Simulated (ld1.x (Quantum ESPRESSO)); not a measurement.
# Pseudopotential generation for protactinium: PAW, PBE

Do these settings give a usable potential? It is generated, then checked for transferability, scattering, ghosts and hardness.

Program: ld1.x (Quantum ESPRESSO) 7.5. Reference atom: PBE, scalar-relativistic, spherical and spin-unpolarised. All values are calculated.

**1. The design**

Typed settings, in words:

| Item | Value |
| --- | --- |
| element | protactinium (Pa, Z = 91) |
| type | PAW |
| frozen core | [Xe] 4f14 |
| valence charge | 23 |
| reference configuration | 5d10 5f2 6s2 6p6 6d1 7s2 7p0 |
| partial waves | 6s (bound): rcut 2.05, rcutus 2.25 bohr; 7s (bound): rcut 2.05, rcutus 2.25 bohr; 6p (bound): rcut 2.45, rcutus 2.95 bohr; 7p (bound, empty): rcut 2.45, rcutus 2.95 bohr; 5d (bound): rcut 1.20, rcutus 1.40 bohr; 6d (bound): rcut 1.20, rcutus 1.40 bohr; 5f (bound): rcut 1.15, rcutus 1.40 bohr; 5f channel at 0.3 Ry: rcut 1.15, rcutus 1.40 bohr |
| local potential | all-electron potential smoothed inside 2.50 bohr (lloc = -2) |
| core correction | a·sin(br)/r model core inside 0.85 bohr |
| augmentation charge | BESSEL, radius 1.20 bohr |

An earlier all-electron run gives the scale for the radii.

All-electron outer shells of the reference configuration (PBE, scalar-relativistic, ld1.x):

| shell | level (eV) | outermost node (bohr) | outermost maximum (bohr) |
| --- | --- | --- | --- |
| 5s | -294.65 | 0.38 | 0.65 |
| 5p | -196.92 | 0.41 | 0.71 |
| 5d | -93.11 | 0.43 | 0.82 |
| 6s | -45.67 | 0.80 | 1.39 |
| 6p | -22.40 | 0.91 | 1.65 |
| 7s | -4.16 | 1.79 | 3.54 |
| 6d | -2.37 | 1.10 | 2.46 |
| 5f | -2.35 | 0.45 | 1.11 |
| 7p | -1.16 | 2.27 | 5.02 |

**2. The generation run**

Input file Pa.in:

```
 &input
   title='Pa', zed=91., rel=1, dft='PBE', iswitch=3,
   config='[Rn] 5f2 6d1 7s2 7p0',
   nld=4, rlderiv=3.20, eminld=-9.0, emaxld=5.0, deld=0.04
 /
 &inputp
   pseudotype=3, lpaw=.true., tm=.true., lloc=-2, rcloc=2.50,
   nlcc=.true., rcore=0.85,
   which_augfun='BESSEL', rmatch_augfun=1.20,
   file_pseudopw='Pa.UPF', file_wfcaegen='ae.wfc', file_wfcncgen='nc.wfc', file_beta='beta', file_chi='chi', file_wfcusgen='us.wfc'
 /
8
6S  1  0   2.00   0.00  2.05  2.25  0.0
7S  2  0   2.00   0.00  2.05  2.25  0.0
6P  2  1   6.00   0.00  2.45  2.95  0.0
7P  3  1   0.00   0.00  2.45  2.95  0.0
5D  3  2  10.00   0.00  1.20  1.40  0.0
6D  4  2   1.00   0.00  1.20  1.40  0.0
5F  4  3   2.00   0.00  1.15  1.40  0.0
5F  4  3   0.00   0.30  1.15  1.40  0.0
 &test
   configts(1)='5d10 5f2 6s2 6p6 6d1 7s2 7p0'
 /
```

Command:

```
$ ld1.x < Pa.in > Pa.out
```

The output, Pa.out (without the banner and most projector matrices):

```text
     Program LD1 v.7.5
     --------------------------- All-electron run ----------------------------

     Pa
     scalar relativistic calculation

     atomic number is 91.00
     dft =PBE   lsd =0 sic =0 latt =0  beta=0.20 tr2=1.0E-14
     Exchange-correlation= PBE
                           (   1   4   3   4   0   0   0)
     mesh =1291 r(mesh) = 100.90107 a.u. xmin = -7.00 dx = 0.01250
     1 Ry =  13.60569312 eV, c = 137.03599908

     n l     nl                  e(Ry)          e(Ha)          e(eV)
     1 0     1S 1( 2.00)     -8309.3682     -4154.6841   -113054.7136
     2 0     2S 1( 2.00)     -1547.1086      -773.5543    -21049.4855
     2 1     2P 1( 6.00)     -1289.2158      -644.6079    -17540.6744
     3 0     3S 1( 2.00)      -389.0937      -194.5469     -5293.8897
     3 1     3P 1( 6.00)      -317.3391      -158.6695     -4317.6178
     4 0     4S 1( 2.00)       -98.3996       -49.1998     -1338.7954
     4 1     4P 1( 6.00)       -74.9632       -37.4816     -1019.9258
     3 2     3D 1(10.00)      -254.2546      -127.1273     -3459.3097
     5 0     5S 1( 2.00)       -21.6565       -10.8282      -294.6516
     5 1     5P 1( 6.00)       -14.4733        -7.2367      -196.9195
     4 2     4D 1(10.00)       -51.0837       -25.5419      -695.0297
     6 0     6S 1( 2.00)        -3.3570        -1.6785       -45.6739
     5 2     5D 1(10.00)        -6.8434        -3.4217       -93.1086
     4 3     4F 1(14.00)       -25.6422       -12.8211      -348.8803
     6 1     6P 1( 6.00)        -1.6463        -0.8231       -22.3986
     5 3     5F 1( 2.00)        -0.1726        -0.0863        -2.3489
     6 2     6D 1( 1.00)        -0.1739        -0.0869        -2.3655
     7 0     7S 1( 2.00)        -0.3059        -0.1529        -4.1615
     7 1     7P 1( 0.00)        -0.0856        -0.0428        -1.1643

     final scf error:  9.7E-15 reached in  32 iterations

     Etot =  -54411.832581 Ry,  -27205.916291 Ha, -740310.696358 eV

     Ekin =   63787.026326 Ry,   31893.513163 Ha,  867866.705416 eV
     Encl = -137565.747270 Ry,  -68782.873635 Ha,-1871677.341585 eV
     Eh   =   20292.241777 Ry,   10146.120889 Ha,  276090.014398 eV
     Exc  =    -925.353414 Ry,    -462.676707 Ha,  -12590.074588 eV

     normalization and overlap integrals

     s(1S/1S) =  1.000000  <r> =   0.0139  <r2> =    0.0003  r(max) =   0.0082
     s(2S/2S) =  1.000000  <r> =   0.0582  <r2> =    0.0040  r(max) =   0.0492
     s(2P/2P) =  1.000000  <r> =   0.0541  <r2> =    0.0036  r(max) =   0.0419
     s(3S/3S) =  1.000000  <r> =   0.1502  <r2> =    0.0258  r(max) =   0.1390
     s(3P/3P) =  1.000000  <r> =   0.1543  <r2> =    0.0276  r(max) =   0.1407
     s(4S/4S) =  1.000000  <r> =   0.3258  <r2> =    0.1197  r(max) =   0.3093
     s(4P/4P) =  1.000000  <r> =   0.3506  <r2> =    0.1395  r(max) =   0.3293
     s(3D/3D) =  1.000000  <r> =   0.1403  <r2> =    0.0230  r(max) =   0.1152
     s(5S/5S) =  1.000000  <r> =   0.6818  <r2> =    0.5194  r(max) =   0.6467
     s(5P/5P) =  1.000000  <r> =   0.7680  <r2> =    0.6617  r(max) =   0.7147
     s(4D/4D) =  1.000000  <r> =   0.3642  <r2> =    0.1526  r(max) =   0.3334
     s(6S/6S) =  1.000000  <r> =   1.5090  <r2> =    2.5431  r(max) =   1.3863
     s(5D/5D) =  1.000000  <r> =   0.9066  <r2> =    0.9337  r(max) =   0.8201
     s(4F/4F) =  1.000000  <r> =   0.3622  <r2> =    0.1539  r(max) =   0.2906
     s(6P/6P) =  1.000000  <r> =   1.8638  <r2> =    3.9117  r(max) =   1.6514
     s(5F/5F) =  1.000000  <r> =   1.6147  <r2> =    3.3747  r(max) =   1.1070
     s(6D/6D) =  1.000000  <r> =   3.3389  <r2> =   13.3847  r(max) =   2.4636
     s(7S/7S) =  1.000000  <r> =   4.1363  <r2> =   19.3408  r(max) =   3.5400
     s(7P/7P) =  1.000000  <r> =   6.1627  <r2> =   43.6164  r(max) =   5.0236

     ------------------------ End of All-electron run ------------------------

     --------------------- Generating PAW atomic setup --------------------

      Generating local potential from pseudized AE potential:
      Matching radius rcloc =   2.5000
      Enforcing V''(0)=0 (lloc=-2)

      Local pseudo, rcloc= 2.495 Estimated cut-off energy=     5.21 Ry

      Computing core charge for nlcc:

       r > 0.85 : true rho core
       r < 0.85 : rho core = a sin(br)/r    a=  29.53  b=   3.05

      Integrated core pseudo-charge :  11.33
      Wfc-us  6S rcutus= 2.257  Estimated cut-off energy=    10.77 Ry
      Wfc-us  7S rcutus= 2.257  Estimated cut-off energy=    21.17 Ry
      Wfc-us  6P rcutus= 2.972  Estimated cut-off energy=     9.78 Ry
      Wfc-us  7P rcutus= 2.972  Estimated cut-off energy=    18.04 Ry
      Wfc-us  5D rcutus= 1.404  Estimated cut-off energy=    62.22 Ry
      Wfc-us  6D rcutus= 1.404  Estimated cut-off energy=   108.13 Ry
      Wfc-us  5F rcutus= 1.404  Estimated cut-off energy=    78.58 Ry
      Wfc-us  5F rcutus= 1.404  Estimated cut-off energy=    79.97 Ry

     Required augmentation: BESSEL   radius:    1.200000
     Suggested rho cutoff for augmentation: 105.91 Ry

     Estimated PAW energy =-1273.103454 Ryd

     The PAW screened D coefficients
     1.95942     0.80233     0.00000     0.00000     0.00000     0.00000
     0.00000     0.00000
     0.80233     0.26389     0.00000     0.00000     0.00000     0.00000
     0.00000     0.00000
     0.00000     0.00000    -0.35445     0.22087     0.00000     0.00000
     0.00000     0.00000
     0.00000     0.00000     0.22087     0.00211     0.00000     0.00000
     0.00000     0.00000
     0.00000     0.00000     0.00000     0.00000   -12.45431    -3.86613
     0.00000     0.00000
     0.00000     0.00000     0.00000     0.00000    -3.86613    -3.54264
     0.00000     0.00000
     0.00000     0.00000     0.00000     0.00000     0.00000     0.00000
    -5.05721    -3.56575
     0.00000     0.00000     0.00000     0.00000     0.00000     0.00000
    -3.56575    -2.52259

     The PAW descreened D coefficients (US)
    -4.52562    -1.57486     0.00000     0.00000     0.00000     0.00000
     0.00000     0.00000
    -1.57486    -0.67313     0.00000     0.00000     0.00000     0.00000
     0.00000     0.00000
     0.00000     0.00000     0.61296    -1.84361     0.00000     0.00000
     0.00000     0.00000
     0.00000     0.00000    -1.84361    -1.55258     0.00000     0.00000
     0.00000     0.00000
     0.00000     0.00000     0.00000     0.00000   -10.92401    -4.37038
     0.00000     0.00000
     0.00000     0.00000     0.00000     0.00000    -4.37038    -4.05972
     0.00000     0.00000
     0.00000     0.00000     0.00000     0.00000     0.00000     0.00000
    -4.61554    -3.23473
     0.00000     0.00000     0.00000     0.00000     0.00000     0.00000
    -3.23473    -2.27417

     ------------------- End of pseudopotential generation -------------------

     [... the all-electron block is printed once more ...]


     Computing logarithmic derivative in   3.18327
     Computing logarithmic derivative in   3.18327
     Computing the partial wave expansion
     R is outside the sphere for l=    0 j= 0.00
     R is outside the sphere for l=    0 j= 0.00
     R is outside the sphere for l=    1 j= 0.00
     R is outside the sphere for l=    1 j= 0.00
     R is outside the sphere for l=    2 j= 0.00
     R is outside the sphere for l=    2 j= 0.00
     R is outside the sphere for l=    3 j= 0.00
     R is outside the sphere for l=    3 j= 0.00

     ---------------------- Testing the pseudopotential ----------------------

     Pa
     scalar relativistic calculation

     atomic number is 91.00   valence charge is 23.00
     dft = SLA  PW   PBX  PBC   lsd =0 sic =0 latt =0  beta=0.20 tr2=1.0E-14
     mesh =1291 r(mesh) = 100.90107 xmin = -7.00 dx = 0.01250

     n l     nl             e AE (Ry)        e PS (Ry)    De AE-PS (Ry)
     3 2     5D   1(10.00)       -6.84335       -6.84305       -0.00031
     4 3     5F   1( 2.00)       -0.17264       -0.17249       -0.00015
     1 0     6S   1( 2.00)       -3.35697       -3.35692       -0.00005
     2 1     6P   1( 6.00)       -1.64627       -1.64617       -0.00010
     4 2     6D   1( 1.00)       -0.17386       -0.17384       -0.00002
     2 0     7S   1( 2.00)       -0.30586       -0.30586       -0.00000
     3 1     7P   1( 0.00)       -0.08557       -0.08559        0.00002

     eps = 2.0E-15  iter = 10

     Etot =  -54411.832581 Ry,  -27205.916291 Ha, -740310.696358 eV
     Etotps = -1273.103449 Ry,    -636.551725 Ha,  -17321.454841 eV

     Ekin =     689.181148 Ry,     344.590574 Ha,    9376.787207 eV
     Encl =   -1353.645228 Ry,    -676.822614 Ha,  -18417.281568 eV
     Ehrt =     316.714799 Ry,     158.357399 Ha,    4309.124363 eV
     Ecxc =    -925.354168 Ry,    -462.677084 Ha,  -12590.084844 eV
     (Ecc =     -25.587784 Ry,     -12.793892 Ha,    -348.139534 eV)

     ---------------------- End of pseudopotential test ----------------------
```

It took 3.6 s on 1 thread of Intel Xeon Platinum 8488C, shared host. This counts the later configuration tests of the new file too.

Partial waves on a coarse radial grid (AE all-electron, PS pseudo):

```tsv
r (bohr)	7s AE	7s PS	7p AE	7p PS
0.148	0.0389	-0.1432	-0.0303	0.0159
0.295	-0.0990	-0.2726	0.0743	0.0607
0.443	0.1184	-0.3784	-0.0432	0.1284
0.590	0.1667	-0.4512	-0.1151	0.2082
0.738	0.0410	-0.4875	-0.0838	0.2896
0.885	-0.1182	-0.4868	-0.0015	0.3601
1.033	-0.2308	-0.4524	0.0842	0.4111
1.180	-0.2742	-0.3908	0.1479	0.4357
1.328	-0.2573	-0.3087	0.1837	0.4315
1.475	-0.1981	-0.2147	0.1928	0.4003
1.623	-0.1128	-0.1142	0.1803	0.3462
1.770	-0.0165	-0.0139	0.1521	0.2771
1.918	0.0820	0.0840	0.1129	0.1996
2.065	0.1748	0.1754	0.0675	0.1218
2.213	0.2595	0.2595	0.0186	0.0481
2.360	0.3329	0.3329	-0.0307	-0.0175
2.508	0.3953	0.3953	-0.0794	-0.0751
2.655	0.4464	0.4464	-0.1258	-0.1250
2.802	0.4869	0.4869	-0.1694	-0.1694
2.950	0.5182	0.5182	-0.2101	-0.2101
3.098	0.5410	0.5410	-0.2474	-0.2474
3.245	0.5562	0.5562	-0.2811	-0.2811
3.393	0.5649	0.5649	-0.3114	-0.3114
3.540	0.5681	0.5681	-0.3382	-0.3382
3.688	0.5663	0.5663	-0.3618	-0.3618
3.835	0.5605	0.5605	-0.3821	-0.3821
```

**3. Testing the new file in other configurations**

Input file Pa.test.in:

```
 &input
   title='Pa', zed=91., rel=1, dft='PBE', iswitch=2,
   config='[Rn] 5f2 6d1 7s2 7p0'
 /
 &test
   file_pseudo='Pa.UPF', nconf=8,
   configts(1)='5d10 5f2 6s2 6p6 6d1 7s2 7p0',
   configts(2)='5d10 5f2 6s2 6p6 6d1 7s1 7p0',
   configts(3)='5d10 5f2 6s2 6p6 6d1 7s0 7p0',
   configts(4)='5d10 5f2 6s2 6p6 6d0 7s0 7p0',
   configts(5)='5d10 5f2 6s2 6p6 6d1 7s1.5 7p0',
   configts(6)='5d10 5f2 6s2 6p6 6d0 7s2 7p0',
   configts(7)='5d10 5f3 6s2 6p6 6d1 7s0 7p0',
   configts(8)='5d10 5f1 6s2 6p6 6d1 7s2 7p0'
 /
```

Command:

```
$ ld1.x < Pa.test.in > Pa.test.out
```

Pa.test.out, the pseudopotential blocks:

```text
     ---------------------- Testing the pseudopotential ----------------------

     Pa
     scalar relativistic calculation

     atomic number is 91.00   valence charge is 23.00
     dft =SLA  PW   PBX  PBC   lsd =0 sic =0 latt =0  beta=0.20 tr2=1.0E-14
     mesh =1291 r(mesh) = 100.90107 xmin = -7.00 dx = 0.01250

     n l     nl             e AE (Ry)        e PS (Ry)    De AE-PS (Ry)
     3 2     5D   1(10.00)       -6.84335       -6.84305       -0.00031
     4 3     5F   1( 2.00)       -0.17264       -0.17249       -0.00015
     1 0     6S   1( 2.00)       -3.35697       -3.35692       -0.00005
     2 1     6P   1( 6.00)       -1.64627       -1.64617       -0.00010
     4 2     6D   1( 1.00)       -0.17386       -0.17384       -0.00002
     2 0     7S   1( 2.00)       -0.30586       -0.30586       -0.00000
     3 1     7P   1( 0.00)       -0.08557       -0.08559        0.00002

     eps = 2.0E-15  iter = 10

     Etot =  -54411.832581 Ry,  -27205.916291 Ha, -740310.696358 eV
     Etotps = -1273.103449 Ry,    -636.551725 Ha,  -17321.454841 eV

     Ekin =     689.181148 Ry,     344.590574 Ha,    9376.787207 eV
     Encl =   -1353.645228 Ry,    -676.822614 Ha,  -18417.281567 eV
     Ehrt =     316.714799 Ry,     158.357399 Ha,    4309.124363 eV
     Ecxc =    -925.354168 Ry,    -462.677084 Ha,  -12590.084844 eV
     (Ecc =     -25.587784 Ry,     -12.793892 Ha,    -348.139534 eV)

     ---------------------- End of pseudopotential test ----------------------
```

7 tests gave no usable energy difference (5d10 5f2 6s2 6p6 6d1 7s1 7p0; 5d10 5f2 6s2 6p6 6d1 7s0 7p0; 5d10 5f2 6s2 6p6 6d0 7s0 7p0; 5d10 5f2 6s2 6p6 6d1 7s1.5 7p0; others); the test run stopped with "negative rho".

**4. Scattering by logarithmic derivatives**

Taken from the files of the generation run. The phase is arctan(r·u′/u) with u = r·R, unwrapped, with energies in Ry. A pole is an energy at which the radial function vanishes at the test radius. The pseudo phase is shifted by a multiple of π to meet the all-electron one at the reference energy. Levels narrower than the energy grid can be missing from the poles. The last column is the largest difference on the grid between −1 and +1 Ry.

| channel | radius (bohr) | reference (Ry) | poles AE | poles PS | window around the reference with phases within 0.05 rad (Ry) | largest difference near zero (rad) |
| --- | --- | --- | --- | --- | --- | --- |
| s | 3.18 | -0.31 | -3.31, 2.11 | -3.31, 2.09 | below 4.2 | 0.001 |
| p | 3.18 | -0.09 | -1.45, 3.73 | -1.45, 2.51 | below 0.7 | 0.099 |
| d | 3.18 | -0.17 | -6.86, 0.73 | -6.86, 0.74 | below 2.6 | 0.001 |
| f | 3.18 | -0.17 | -0.06, 3.59 | -0.06, 3.61 | the whole range | 0.001 |

Phases (rad) along the scan:

```tsv
E (Ry)	p AE	p PS	f AE	f PS
-9.00	1.461	1.460	1.468	1.468
-8.52	1.458	1.457	1.466	1.466
-8.04	1.454	1.453	1.462	1.462
-7.56	1.450	1.449	1.459	1.459
-7.08	1.446	1.444	1.456	1.456
-6.60	1.440	1.439	1.452	1.452
-6.12	1.435	1.433	1.448	1.448
-5.64	1.428	1.426	1.443	1.443
-5.16	1.419	1.417	1.437	1.437
-4.68	1.410	1.408	1.431	1.431
-4.20	1.398	1.395	1.424	1.424
-3.72	1.382	1.379	1.415	1.415
-3.24	1.359	1.356	1.405	1.405
-2.76	1.322	1.319	1.393	1.393
-2.28	1.233	1.229	1.377	1.377
-1.80	0.006	-0.002	1.356	1.356
-1.32	-1.641	-1.642	1.323	1.323
-0.84	-1.762	-1.762	1.263	1.263
-0.36	-1.850	-1.851	0.938	0.939
0.12	-1.982	-1.982	-1.738	-1.738
0.60	-2.289	-2.313	-1.923	-1.923
1.08	-3.294	-3.523	-2.199	-2.199
1.56	-4.199	-4.362	-3.170	-3.168
2.04	-4.470	-4.595	-4.227	-4.225
2.52	-4.583	-4.714	-4.513	-4.511
3.00	-4.648	-4.814	-4.630	-4.628
3.48	-4.693	-4.951	-4.699	-4.697
3.96	-4.729	-5.304	-4.753	-4.749
4.44	-4.762	-6.724	-4.805	-4.798
4.92	-4.796	-7.447	-4.870	-4.856
```

**5. Cutoff and ghost test in a Bessel basis**

This step uses the generator's waves and projectors in a separate script. Basis: spherical Bessel functions vanishing at 20 bohr, q² up to the cutoff; potential fixed at the reference.

All-electron valence levels (Ry): 6s -3.3570, 7s -0.3059, 6p -1.6463, 7p -0.0856, 5d -6.8434, 6d -0.1739, 5f -0.1726. The lowest levels of each channel (Ry) by cutoff; the last column sums, over occupied levels, occupation times the distance from the level at 400 Ry. A positive value at high cutoff is not a bound level.

```tsv
cutoff (Ry)	s #1	s #2	p #1	p #2	d #1	d #2	f #1	Σ f·Δε (mRy)
8	-3.3479	-0.3002	-1.6442	-0.0734	-2.0562	0.0136	0.0920	48631.4
18	-3.3568	-0.3058	-1.6462	-0.0854	-5.5364	-0.0265	0.0918	13747.3
40	-3.3570	-0.3059	-1.6463	-0.0855	-6.7918	-0.0599	-0.0017	972.3
60	-3.3570	-0.3059	-1.6463	-0.0855	-6.8412	-0.1184	-0.1651	92.9
90	-3.3570	-0.3059	-1.6463	-0.0855	-6.8430	-0.1725	-0.1719	6.8
110	-3.3570	-0.3059	-1.6463	-0.0855	-6.8432	-0.1729	-0.1726	3.7
140	-3.3570	-0.3059	-1.6463	-0.0855	-6.8434	-0.1737	-0.1726	1.0
180	-3.3570	-0.3059	-1.6463	-0.0855	-6.8434	-0.1738	-0.1727	0.4
400	-3.3570	-0.3059	-1.6463	-0.0855	-6.8434	-0.1739	-0.1727	0.0
```

The sum stays within 10 mRy from 90 Ry and within 1 mRy from 140 Ry. The sum leaves out empty levels, which can need more. Ghost test: no level below the all-electron spectrum of its channel (s, p, d, f tested).

**6. Outcome**

| quantity | value |
| --- | --- |
| cutoffs for 10 and 1 mRy, occupied levels | 90 Ry and 140 Ry |
| bound ghosts | none found |
| configuration tests | no usable energy difference |
| largest phase difference near zero energy, channels read | 0.099 rad |
| lowest eigenvalue of the overlap (Bessel basis) | 0.079 (p) |

The test run broke off, so later configurations gave nothing; no test gave an energy difference. It counts as hard, with 90 Ry needed at the looser tolerance. The slowest occupied level is 6d: taken alone it needs 110 Ry to come within 1 mRy, against 90 Ry for 5f. No bound ghost shows below the valence levels. Of the channels read, p scatters worst near zero energy, by up to 0.10 rad.
